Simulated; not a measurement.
**RuF5: a trial structure relaxed**

The task: take a trial cell of RuF5 to zero force and stress.

Computed with an electronic-structure code (DFT PBE, scalar-relativistic, plane waves, PAW, unless a step's input says otherwise).

1 further run of the same task is left out (it didn't finish).

## (1) The starting structure

The structure is cubic, space group F-43m (No. 216). The conventional cell has a = 6.837 Å, b = 6.837 Å, c = 6.837 Å, α = 90.00°, β = 90.00°, γ = 90.00°. Around Ru (site symmetry -43m) lie 16 F at 2.83 to 2.96 Å. F (site symmetry -43m) has 12 F at 2.83 Å and 4 Ru at 2.96 Å in its first shell of neighbours. F (site symmetry 3m) is surrounded by 9 F at 2.42 to 2.83 Å and 3 Ru at 2.83 Å.

Structure file:

```cif
data_structure
_symmetry_space_group_name_H-M 'P 1'
_symmetry_Int_Tables_number 1
_cell_length_a 4.8343
_cell_length_b 4.8343
_cell_length_c 4.8343
_cell_angle_alpha 60.000
_cell_angle_beta 60.000
_cell_angle_gamma 60.000
_cell_volume 79.89
loop_
_atom_site_label
_atom_site_type_symbol
_atom_site_fract_x
_atom_site_fract_y
_atom_site_fract_z
_atom_site_occupancy
Ru1 Ru 0.00000 0.00000 0.00000 1
F1 F 0.25000 0.25000 0.25000 1
F2 F 0.12500 0.62500 0.62500 1
F3 F 0.62500 0.62500 0.62500 1
F4 F 0.62500 0.12500 0.62500 1
F5 F 0.62500 0.62500 0.12500 1
```

The cell is invented: species swapped into a database cell of ZrNi5 (F-43m, No. 216), with Ru on the Zr sites and F on the Ni sites. The dimensions are guesses.

## (2) Probe: one point on a coarse mesh

The input, input.yaml:

```yaml
crystal:
  lattice:
    - [0.0, 3.4183514, 3.4183514]
    - [3.4183514, 0.0, 3.4183514]
    - [3.4183514, 3.4183514, 0.0]
  atoms:
    - { symbol: Ru, position: [0.0, 0.0, 0.0], spin: 1.0 }
    - { symbol: F, position: [0.25, 0.25, 0.25] }
    - { symbol: F, position: [0.125, 0.625, 0.625] }
    - { symbol: F, position: [0.625, 0.625, 0.625] }
    - { symbol: F, position: [0.625, 0.125, 0.625] }
    - { symbol: F, position: [0.625, 0.625, 0.125] }
basis:
  ecutwfc: 420
kpoints:
  mp_grid: { grid: [4, 4, 4] }
hamiltonian:
  xc: pbe
scf:
  occupations: { method: gaussian, width: 0.1 }
  lower_state_search: "off"
output:
  forces: true
  stress: true
  eigenvalues: true
  populations: true
magnetization:
  spin_polarized: true
```

The run is started by

```bash
dft run input.yaml --threads 1 --pin off --max-ram 2560MiB --backend cpu --events-out ev --progress --plain --runs-dir out
```

The program printed, cut to the lines that bear on the results:

```text
Warning: RAYON_NUM_THREADS=1 ignored (pool sized by the plan → 1); use --threads N
[...]
Pseudopotentials: kind: paw
Pseudopotential: Ru, paw, valence charge 16, recommended cutoff 420 eV (normal), Ru.paw
Pseudopotential: F, paw, valence charge 7, recommended cutoff 420 eV (normal), F.paw
Functional definition: PBE
[...]
Crystal: 6 atoms, lattice volume = 79.888 Å³
Basis set: ecut = 420 eV, 1471 PW (Γ), exchange–correlation on 72×72×72 points (8 copies of the dense FFT grid, shifted against one another)
Bands: 32, of which v1, the nominal top of the filled ones, is band 26 counted from 1 (25 counted from 0)
Symmetry: 24 space group operations
Space group: F-43m (ITA 216), of the structure as read, at distance tolerance 4.3e-5 Å
[...]
  atom   3  F      0.14223030    -0.14223030    -0.14223030
  atom   4  F      0.14223030     0.14223030     0.14223030
  atom   5  F     -0.14223030     0.14223030    -0.14223030
  atom   6  F     -0.14223030    -0.14223030     0.14223030
[...]
--- Stress (GPa, compression-positive) ---
      -13.001546      -0.000000       0.000000
       -0.000000     -13.001546      -0.000000
        0.000000      -0.000000     -13.001546
  P = ⅓ Tr σ = -13.0015 GPa (-130.015 kbar)
--- Band table (eV; the first three rows and the last of 16) ---
[...]
--- Löwdin populations: 6 sites ---
  site symbol       q [e]    m [muB]
     0     Ru     14.2923     3.9763
     1      F      7.4171     0.4506
     2      F      7.2817    -0.3826
     3      F      7.2817    -0.3826
     4      F      7.2817    -0.3826
     5      F      7.2817    -0.3826
  spilling = 0.003209 (of n_electrons = 51.000000)
```

Run time: 10 s. Hardware: 1 thread of Arm Neoverse V1, shared host; peak memory 0.32 GiB.

Site by site:

```csv
atom,moment in the atom's sphere (μB),Löwdin electrons
Ru1,3.85,14.29
F2,0.43,7.42
F3,-0.39,7.28
F4,-0.39,7.28
F5,-0.39,7.28
F6,-0.39,7.28
```

The Löwdin counts miss 0.16 of the 51 electrons, which the atomic orbitals do not span, so they are no charges.

From the probe: pressure -13.0 GPa, largest force 0.25 eV/Å, gap on this mesh none (metal). A guess like this is first relaxed loosely on the coarse mesh.

## (3) Rough relaxation on the coarse mesh

input.yaml: that of step 2 with these lines changed.

```diff
@@ -28 +28,6 @@
   spin_polarized: true
+relax:
+  adjacent_minimum: "off"
+  f_tol: 0.04
+  max_steps: 70
+  cell: { stress_tol: 0.4 }
```

The run is started by

```bash
dft run input.yaml --threads 1 --pin off --max-ram 2560MiB --backend cpu --events-out ev --progress --plain --runs-dir out
```

The program printed:

```text
Warning: RAYON_NUM_THREADS=1 ignored (pool sized by the plan → 1); use --threads N
Engine: dft, aarch64-unknown-linux-gnu
Pseudopotentials: kind: paw
Pseudopotential: Ru, paw, valence charge 16, recommended cutoff 420 eV (normal), Ru.paw
Pseudopotential: F, paw, valence charge 7, recommended cutoff 420 eV (normal), F.paw
Functional definition: PBE
  parameter kappa = 0.804
  parameter beta = 0.06672455060314922
  exchange = pbe_x(kappa = kappa, mu = beta*pi^2/3)
  correlation = pbe_c(beta = beta)
Crystal: 6 atoms, lattice volume = 79.888 Å³
Basis set: ecut = 420 eV, 1471 PW (Γ), exchange–correlation on 72×72×72 points (8 copies of the dense FFT grid, shifted against one another)
Bands: 32, of which v1, the nominal top of the filled ones, is band 26 counted from 1 (25 counted from 0)
Symmetry: 24 space group operations
Space group: F-43m (ITA 216), of the structure as read, at distance tolerance 4.3e-5 Å
Magnetic group: BNS 216.74 (UNI 1576), of the structure as read, at distance tolerance 4.3e-5 Å
k-points: 8 of 64 (time reversal used)
Non-local potential: Ru, projectors of the file, l = 0: 3, l = 1: 2, l = 2: 2, l = 3: 1
Non-local potential: F, projectors of the file, l = 0: 2, l = 1: 2, l = 2: 1
PAW form: soft (Blöchl's): semilocal exchange-correlation on the pseudo side does not see the compensation charge
PAW one-centre angular grid: Ru, 590 points (default); XC on 64 Gauss nodes
PAW one-centre angular grid: F, 110 points (default); XC on 64 Gauss nodes
Initial density: superposition of atomic densities (chi_scale 0.1, normalization cell, long waves kept (reshape's long-wave potential 0.05 eV rms))
Starting moments: Σ|m| = 1 μB on 1 of 6 sites
Initial wavefunctions: pseudopotential atomic-orbital guess
Functional: x = pbe(κ = 0.804, μ = 0.2195149727645171), c = pbe(β = 0.06672455060314922)
SCF iter   1: F=—  HF=-9907.862976 eV  |F-HF|=—  |Δ(HF+E_count)|=         —  Δρ=1.70e-1 (↑1.32e-1 ↓1.70e-1)  dr2=1.07e2  dr2_m=3.84e-1  M=0.806 μB ∫|m|=0.806 μB  β_m=0.30  ethr=3.10e-3  ⟨swp⟩=5.6  Hψ=1806  notcnv=0
preconditioner: auto → Kerker (q_TF=auto, 2.532 Å⁻¹)  [metal: Δε(μ)=0.002 eV  Ē_g=9.918 eV  σ=0.100 eV  W_gap=0.01  n_scr=14 (ndim 8)  ℏωp=27.2 eV  f_vac=0.000  D(μ)=17.37/eV (n_scr^D=330)]
spin=Collinear: Kerker preconditioning applied to the charge; magnetization (m = ρ↑ − ρ↓) channel mixes plain (no charge-response kernel on spin).
SCF iter   2: F=—  HF=-9913.526160 eV  |F-HF|=—  |Δ(HF+E_count)|=    5.66e0  Δρ=1.57e-1 (↑1.00e-1 ↓1.57e-1)  dr2=7.21e1  dr2_m=1.61e0  M=2.999 μB ∫|m|=3.000 μB  β_m=1.00  ethr=3.10e-3  ⟨swp⟩=3.2  Hψ=1202  notcnv=0  defer=18
SCF iter   3: F=—  HF=-9907.273315 eV  |F-HF|=—  |Δ(HF+E_count)|=    6.25e0  Δρ=9.35e-2 (↑9.35e-2 ↓9.07e-2)  dr2=3.54e1  dr2_m=7.47e-1  M=3.000 μB ∫|m|=4.178 μB  β_m=1.00  ethr=3.10e-3  ⟨swp⟩=2.8  Hψ=1133  notcnv=0  defer=6
SCF iter   4: F=—  HF=-9906.201714 eV  |F-HF|=—  |Δ(HF+E_count)|=    1.07e0  Δρ=7.62e-2 (↑7.16e-2 ↓7.62e-2)  dr2=2.51e1  dr2_m=2.29e-1  M=3.011 μB ∫|m|=4.876 μB  β_m=1.00  ethr=3.10e-3  ⟨swp⟩=2.0  Hψ=706  notcnv=0  defer=21
SCF iter   5: F=—  HF=-9905.881751 eV  |F-HF|=—  |Δ(HF+E_count)|=   3.20e-1  Δρ=6.19e-2 (↑6.19e-2 ↓4.28e-2)  dr2=6.22e0  dr2_m=1.23e0  M=4.410 μB ∫|m|=4.859 μB  β_m=1.00  ethr=3.10e-3  ⟨swp⟩=2.0  Hψ=724  notcnv=0  defer=21
SCF iter   6: F=—  HF=-9905.921487 eV  |F-HF|=—  |Δ(HF+E_count)|=   3.97e-2  Δρ=3.43e-2 (↑3.43e-2 ↓2.56e-2)  dr2=3.99e0  dr2_m=1.01e-1  M=4.144 μB ∫|m|=5.193 μB  β_m=1.00  ethr=3.10e-3  ⟨swp⟩=2.0  Hψ=677  notcnv=0  defer=21
SCF iter   7: F=—  HF=-9905.642169 eV  |F-HF|=—  |Δ(HF+E_count)|=   2.79e-1  Δρ=5.10e-2 (↑3.07e-2 ↓5.10e-2)  dr2=2.71e0  dr2_m=7.53e-1  M=3.111 μB ∫|m|=5.156 μB  β_m=0.30  ethr=3.10e-3  ⟨swp⟩=2.4  Hψ=902  notcnv=0  defer=21
SCF iter   8: F=—  HF=-9906.227343 eV  |F-HF|=—  |Δ(HF+E_count)|=   5.85e-1  Δρ=1.05e-1 (↑2.66e-2 ↓1.05e-1)  dr2=1.81e1  dr2_m=1.67e0  M=2.599 μB ∫|m|=4.748 μB  β_m=0.30  ethr=3.10e-3  ⟨swp⟩=2.3  Hψ=704  notcnv=0  defer=10
SCF iter   9: F=—  HF=-9905.857306 eV  |F-HF|=—  |Δ(HF+E_count)|=   3.70e-1  Δρ=2.79e-2 (↑2.79e-2 ↓2.58e-2)  dr2=5.80e-1  dr2_m=4.16e-1  M=3.000 μB ∫|m|=5.855 μB  β_m=1.00  ethr=3.10e-3  ⟨swp⟩=2.1  Hψ=678  notcnv=0  defer=10
SCF iter  10: F=—  HF=-9905.947696 eV  |F-HF|=—  |Δ(HF+E_count)|=   9.04e-2  Δρ=1.46e-2 (↑1.46e-2 ↓1.37e-2)  dr2=6.75e-1  dr2_m=1.76e-2  M=2.995 μB ∫|m|=6.072 μB  β_m=1.00  ethr=1.14e-3  ⟨swp⟩=2.1  Hψ=721  notcnv=0  defer=18
SCF iter  11: F=—  HF=-9906.107136 eV  |F-HF|=—  |Δ(HF+E_count)|=   1.59e-1  Δρ=4.76e-2 (↑1.37e-2 ↓4.76e-2)  dr2=3.59e0  dr2_m=4.55e-1  M=2.693 μB ∫|m|=5.744 μB  β_m=0.30  ethr=1.14e-3  ⟨swp⟩=2.4  Hψ=704  notcnv=0  defer=18
SCF iter  12: F=—  HF=-9906.008381 eV  |F-HF|=—  |Δ(HF+E_count)|=   9.88e-2  Δρ=8.38e-3 (↑8.38e-3 ↓6.64e-3)  dr2=1.41e-1  dr2_m=1.13e-2  M=2.968 μB ∫|m|=6.093 μB  β_m=1.00  ethr=1.14e-3  ⟨swp⟩=2.4  Hψ=699  notcnv=0  defer=14
SCF iter  13: F=—  HF=-9906.054250 eV  |F-HF|=—  |Δ(HF+E_count)|=   4.59e-2  Δρ=1.45e-2 (↑5.66e-3 ↓1.45e-2)  dr2=4.39e-1  dr2_m=2.03e-2  M=3.000 μB ∫|m|=6.251 μB  β_m=1.00  ethr=2.77e-4  ⟨swp⟩=1.5  Hψ=562  notcnv=0  defer=10
SCF iter  14: F=—  HF=-9906.041937 eV  |F-HF|=—  |Δ(HF+E_count)|=   1.23e-2  Δρ=7.35e-3 (↑7.35e-3 ↓6.15e-3)  dr2=2.25e-1  dr2_m=3.45e-3  M=3.000 μB ∫|m|=6.275 μB  β_m=0.30  ethr=2.77e-4  ⟨swp⟩=1.6  Hψ=530  notcnv=0  defer=9
SCF iter  15: F=—  HF=-9906.037646 eV  |F-HF|=—  |Δ(HF+E_count)|=   4.29e-3  Δρ=1.20e-2 (↑4.84e-3 ↓1.20e-2)  dr2=5.48e-2  dr2_m=5.10e-2  M=2.981 μB ∫|m|=6.180 μB  β_m=0.30  ethr=2.77e-4  ⟨swp⟩=1.6  Hψ=647  notcnv=0  defer=4
SCF iter  16: F=—  HF=-9906.053366 eV  |F-HF|=—  |Δ(HF+E_count)|=   1.57e-2  Δρ=1.18e-2 (↑3.43e-3 ↓1.18e-2)  dr2=1.12e-1  dr2_m=4.00e-2  M=2.966 μB ∫|m|=6.151 μB  β_m=0.30  ethr=1.07e-4  ⟨swp⟩=1.0  Hψ=505  notcnv=0  defer=4
SCF iter  17: F=—  HF=-9906.052684 eV  |F-HF|=—  |Δ(HF+E_count)|=   6.82e-4  Δρ=2.85e-3 (↑2.85e-3 ↓6.25e-4)  dr2=7.18e-3  dr2_m=1.55e-3  M=2.984 μB ∫|m|=6.210 μB  β_m=1.00  ethr=1.07e-4  ⟨swp⟩=1.1  Hψ=507  notcnv=0  defer=4
SCF iter  18: F=—  HF=-9906.055140 eV  |F-HF|=—  |Δ(HF+E_count)|=   2.46e-3  Δρ=3.93e-3 (↑9.77e-4 ↓3.93e-3)  dr2=1.21e-2  dr2_m=4.32e-3  M=2.977 μB ∫|m|=6.203 μB  β_m=0.30  ethr=1.41e-5  ⟨swp⟩=1.5  Hψ=681  notcnv=0  defer=4
Mixer restart at iter 18: flushing history
spin-set hold released at iteration 18 (site moments' squared step at or under half its running peak, from the soft ceiling on): the magnetisation degrees of freedom join the quasi-Newton model from the next iteration; the mixer history was flushed
SCF iter  19: F=—  HF=-9906.055840 eV  |F-HF|=—  |Δ(HF+E_count)|=   7.00e-4  Δρ=1.29e-3 (↑1.29e-3 ↓8.53e-4)  dr2=2.54e-3  dr2_m=1.10e-4  M=2.981 μB ∫|m|=6.217 μB  β_m=0.28  ethr=1.41e-5  ⟨swp⟩=1.7  Hψ=541  notcnv=0  defer=4
SCF iter  20: F=—  HF=-9906.056091 eV  |F-HF|=—  |Δ(HF+E_count)|=   2.50e-4  Δρ=1.35e-3 (↑7.73e-4 ↓1.35e-3)  dr2=9.38e-4  dr2_m=7.84e-4  M=2.979 μB ∫|m|=6.215 μB  β_m=0.45  ethr=4.97e-6  ⟨swp⟩=1.6  Hψ=521  notcnv=0  defer=4
SCF iter  21: F=—  HF=-9906.056703 eV  |F-HF|=—  |Δ(HF+E_count)|=   6.12e-4  Δρ=4.44e-4 (↑4.42e-4 ↓4.44e-4)  dr2=1.60e-4  dr2_m=1.22e-4  M=2.977 μB ∫|m|=6.220 μB  β_m=0.47  ethr=1.84e-6  ⟨swp⟩=1.6  Hψ=596  notcnv=0  defer=7
SCF iter  22: F=—  HF=-9906.056809 eV  |F-HF|=—  |Δ(HF+E_count)|=   1.06e-4  Δρ=1.97e-4 (↑1.03e-4 ↓1.97e-4)  dr2=3.54e-5  dr2_m=1.39e-5  M=2.978 μB ∫|m|=6.225 μB  β_m=0.51  ethr=3.14e-7  ⟨swp⟩=2.1  Hψ=645  notcnv=0  defer=7
SCF iter  23: F=—  HF=-9906.056848 eV  |F-HF|=—  |Δ(HF+E_count)|=   3.93e-5  Δρ=2.40e-5 (↑2.40e-5 ↓2.00e-5)  dr2=2.15e-6  dr2_m=6.06e-8  M=2.977 μB ∫|m|=6.226 μB  β_m=0.74  ethr=6.94e-8  ⟨swp⟩=1.9  Hψ=681  notcnv=0  defer=7
SCF iter  24: F=—  HF=-9906.056849 eV  |F-HF|=—  |Δ(HF+E_count)|=   3.54e-7  Δρ=1.07e-5 (↑9.50e-6 ↓1.07e-5)  dr2=5.50e-7  dr2_m=9.95e-9  M=2.977 μB ∫|m|=6.226 μB  β_m=0.87  ethr=4.22e-9  ⟨swp⟩=1.5  Hψ=566  notcnv=0  defer=7
SCF iter  25: F=-9906.056849 eV  HF=-9906.056849 eV  |F-HF|=4.15e-9  |Δ(HF+E_count)|=   1.38e-7  Δρ=1.97e-6 (↑1.89e-6 ↓1.97e-6)  dr2=9.79e-9  dr2_m=1.11e-9  M=2.977 μB ∫|m|=6.226 μB  ethr=1.96e-10  ⟨swp⟩=4.8  Hψ=2036  notcnv=0
SCF 1 converged in 25 iterations: F = -9906.056849 eV  dr2 = 9.79e-9
relax step   1: F+E_penalty+E_count = -9906.05684872 eV  Δ(F+E_penalty+E_count) = +0.000e0 eV  max|allowed force component| = 1.422e-1 eV/Å  Δτ_max = 0.0000 Å  P = -13.002 GPa  Ω = 79.888 Å³  (25 SCF iters, dr2 threshold 1.00e-7 eV, accepted)
[... from here on, the SCF cycles and remarks between the steps are left out ...]
relax step   2: F+E_penalty+E_count = -9906.84214205 eV  Δ(F+E_penalty+E_count) = -7.853e-1 eV  max|allowed force component| = 3.118e-2 eV/Å  Δτ_max = 0.0165 Å  P = -6.610 GPa  Ω = 68.763 Å³  energy of the carried Pulay correction = +6.194e-2 eV  (9 SCF iters, dr2 threshold 6.00e-7 eV, accepted)
relax step   3: F+E_penalty+E_count = -9906.96900813 eV  Δ(F+E_penalty+E_count) = -1.269e-1 eV  max|allowed force component| = 1.180e-1 eV/Å  Δτ_max = 0.0193 Å  P = +5.727 GPa  Ω = 59.774 Å³  energy of the carried Pulay correction = +1.192e-1 eV  (9 SCF iters, dr2 threshold 6.00e-7 eV, accepted)
relax step   4: F+E_penalty+E_count = -9907.00462540 eV  Δ(F+E_penalty+E_count) = -3.562e-2 eV  max|allowed force component| = 3.940e-3 eV/Å  Δτ_max = 0.0117 Å  P = -0.403 GPa  Ω = 63.332 Å³  energy of the carried Pulay correction = +9.569e-2 eV  (8 SCF iters, dr2 threshold 6.00e-7 eV, accepted)
relax step   5: F+E_penalty+E_count = -9907.00672581 eV  Δ(F+E_penalty+E_count) = -2.100e-3 eV  max|allowed force component| = 6.873e-5 eV/Å  Δτ_max = 0.0005 Å  P = -0.005 GPa  Ω = 63.062 Å³  energy of the carried Pulay correction = +9.744e-2 eV  (6 SCF iters, dr2 threshold 4.07e-7 eV, accepted)
relax step   6: F+E_penalty+E_count = -9906.97877421 eV  Δ(F+E_penalty+E_count) = +2.795e-2 eV  max|allowed force component| = 1.936e-4 eV/Å  Δτ_max = 0.0000 Å  P = -1.029 GPa  Ω = 63.062 Å³  stress off target by 1.03e0 GPa  SCF on the basis re-selected at this cell (its energy is not comparable with the rows above)  (7 SCF iters)
relax step   7: F+E_penalty+E_count = -9906.98508580 eV  Δ(F+E_penalty+E_count) = -6.312e-3 eV  max|allowed force component| = 2.222e-3 eV/Å  Δτ_max = 0.0007 Å  P = +0.087 GPa  Ω = 62.406 Å³  energy of the carried Pulay correction = +4.372e-3 eV  (7 SCF iters, dr2 threshold 6.00e-7 eV, accepted)
relax step   8: F+E_penalty+E_count = -9906.98283732 eV  Δ(F+E_penalty+E_count) = +2.248e-3 eV  max|allowed force component| = 2.258e-3 eV/Å  Δτ_max = 0.0000 Å  P = -0.013 GPa  Ω = 62.406 Å³  stress off target by 1.31e-2 GPa  SCF on the basis re-selected at this cell (its energy is not comparable with the rows above)  (6 SCF iters)
basis re-selected at this cell: Δ(F+E_penalty+E_count) = +2.248e-3 eV, ΔP = -0.100 GPa vs the last step (what re-selecting the basis moved, of the pressure what is left beyond the Pulay correction that the steps carried, after the strain that the cell walked since its last selection, with what the two solves' SCF thresholds leave and, on support functions, any second-order correction that the steps lacked; it is no measure of the basis error at this ecutwfc). This SCF's stress stands 1.31e-2 GPa from its target on what of the cell is left free (relax.cell.stress_tol is 4.00e-1 GPa) and its largest allowed force component is 2.26e-3 eV/Å (relax.f_tol is 4.00e-2 eV/Å): within both
SCF converged after 6 iterations
Magnetization: 3.0000 μB (27.0000 up, 24.0000 down)
Absolute magnetization: 6.0284 μB (∫|ρ↑−ρ↓|, with the PAW one-centre terms)
Spin contamination: 1.8411 ħ² per cell (⟨S²⟩ above its minimum at these occupations)
Per-site moments (μB) at R_I (Å): [(3.7686334723695287, 1.0762769262128176), (0.3275269764183941, 1.0772884043371491), (-0.3662880509414629, 0.9135358315655845), (-0.3662880509414632, 0.9135358315655847), (-0.36628805094146305, 0.9135358315655845), (-0.36628805094146283, 0.9135358315655845)]
Free energy (F): -9906.982837 eV
Harris-Foulkes:  -9906.982837 eV  (|F-HF|=2.07e-10)
Internal energy: -9906.980256 eV  (E = F + TS)
E sigma→0 (E₀):  -9906.981547 eV
Entropy (-TS):   -0.002581 eV (-0.430 meV/atom)
Fermi energy:    6.249187 eV
--- Per-component energies (eV) ---
  E_band       = -387.928642
  E_kinetic    = 1518.401133
  E_local      = -3967.865904  (includes V_loc(G=0)·N_el)
  E_nonlocal   = 719.284464
  E_hartree    = 1313.124656
  E_xc         = -577.540919
  E_vxc        = -734.441496  (∫ρ·V_xc dr)
  E_paw        = -4461.553157  (= ΣΔE_a)
  E_vpaw       = -549.566222  (= ΣTr[D̂ρ^β])
  E_aug_tail   = 0.010176  (compensation charges beyond the density's cutoff)
  E_ewald      = -4450.840707
  E_smearing   = -0.002581  (= −TS)
  E_closure    = -0.000000  (closes the sum)
  Σ components = -9906.982837   (vs F -9906.982837, Δ=0.00e0)
--- Forces (eV/Å), atoms counted from 1 ---
  atom   1  Ru     0.00000000     0.00000000     0.00000000
  atom   2  F      0.00000000    -0.00000000    -0.00000000
  atom   3  F      0.00225827    -0.00225827    -0.00225827
  atom   4  F      0.00225827     0.00225827     0.00225827
  atom   5  F     -0.00225827     0.00225827    -0.00225827
  atom   6  F     -0.00225827    -0.00225827     0.00225827
  max |Σ_I F_I| component: 2.52e-17 eV/Å
--- Stress (GPa, compression-positive) ---
       -0.013134       0.000000       0.000000
        0.000000      -0.013134      -0.000000
        0.000000      -0.000000      -0.013134
  P = ⅓ Tr σ = -0.0131 GPa (-0.131 kbar)
--- Band table (eV; the first three rows and the last of 16) ---
  k-point 0 ↑: bands = ["-69.0219", "-38.9680", "-38.9680", "-38.9680", "-16.3751", "-14.1210", "-14.1210", "-14.1210", "-14.0291", "0.7878", "1.0359", "1.0359", "1.0359", "1.5078", "1.5078", "3.9614", "3.9614", "3.9614", "5.0274", "5.0274", "5.0274", "5.0946", "5.0946", "5.5229", "5.5229", "5.5229", "6.8248", "6.8248", "6.8248", "9.7957", "18.0048", "18.0048"]
[... 3 lines left out ...]
--- Relaxed structure (6 steps of the walk, 6 accepted, 2 SCFs on fresh bases) ---
  F+E_penalty+E_count = -9906.98283732 eV   max|allowed force component| = 2.258e-3 eV/Å   (the final SCF, on the basis selected at the relaxed cell)
  cell:  # Å, volume = 62.4063 Å³
    - [1.545023065622438e-33, 3.14822829876178, 3.14822829876178]
    - [3.14822829876178, 1.1100797820262074e-33, 3.14822829876178]
    - [3.14822829876178, 3.14822829876178, 2.8807222593495392e-33]
  atoms:
    - { symbol: Ru, position: [2.114473802557834e-20, -6.343421407673358e-20, 6.872039858312735e-20] }
    - { symbol: F, position: [0.25, 0.25, 0.25] }
    - { symbol: F, position: [0.12306257248993013, 0.6256458091700231, 0.6256458091700232] }
    - { symbol: F, position: [0.6256458091700231, 0.6256458091700231, 0.6256458091700231] }
    - { symbol: F, position: [0.6256458091700231, 0.12306257248993013, 0.6256458091700232] }
    - { symbol: F, position: [0.6256458091700231, 0.6256458091700231, 0.12306257248993013] }
--- Löwdin populations: 6 sites ---
  site symbol       q [e]    m [muB]
     0     Ru     14.2677     4.0001
     1      F      7.4698     0.3477
     2      F      7.2737    -0.3553
     3      F      7.2737    -0.3553
     4      F      7.2737    -0.3553
     5      F      7.2737    -0.3553
  spilling = 0.003290 (of n_electrons = 51.000000)
```

Run time: 43 s. Hardware: 1 thread of Arm Neoverse V1, shared host; peak memory 0.36 GiB.

Step by step:

```csv
step,energy from step 1 (eV/cell),largest force component (eV/Å),pressure (GPa),volume (Å³)
1,0.0000,0.1422,-13.00,79.89
2,-0.7853,0.0312,-6.61,68.76
3,-0.9122,0.1180,5.73,59.77
4,-0.9478,0.0039,-0.40,63.33
5,-0.9499,0.0001,-0.01,63.06
6,-0.9219,0.0002,-1.03,63.06
7,-0.9282,0.0022,0.09,62.41
8,-0.9260,0.0023,-0.01,62.41
```

Step 1 is the start. Steps 6, 8 each repeat the geometry before them on a plane-wave basis chosen anew, so the energy can jump there without any move.

Lengths and angles in the start's conventional setting:

|  | before | after | change |
| --- | --- | --- | --- |
| a (Å) | 6.837 | 6.296 | -7.9 % |
| b (Å) | 6.837 | 6.296 | -7.9 % |
| c (Å) | 6.837 | 6.296 | -7.9 % |
| volume (Å³/atom) | 13.31 | 10.40 | -21.9 % |
| shortest distance (Å) | 2.417 | 2.215 | -8.4 % |
| space group (0.01 Å) | F-43m | F-43m | same |

The run keeps the 24 symmetry operations of the start, so it could not have lowered the symmetry.

By site:

```csv
atom,moment in the atom's sphere (μB),Löwdin electrons
Ru1,3.77,14.27
F2,0.33,7.47
F3,-0.37,7.27
F4,-0.37,7.27
F5,-0.37,7.27
F6,-0.37,7.27
```

The Löwdin counts miss 0.17 of the 51 electrons, which the atomic orbitals do not span, so they are no charges.

(Part 1 of 3 ends here.)
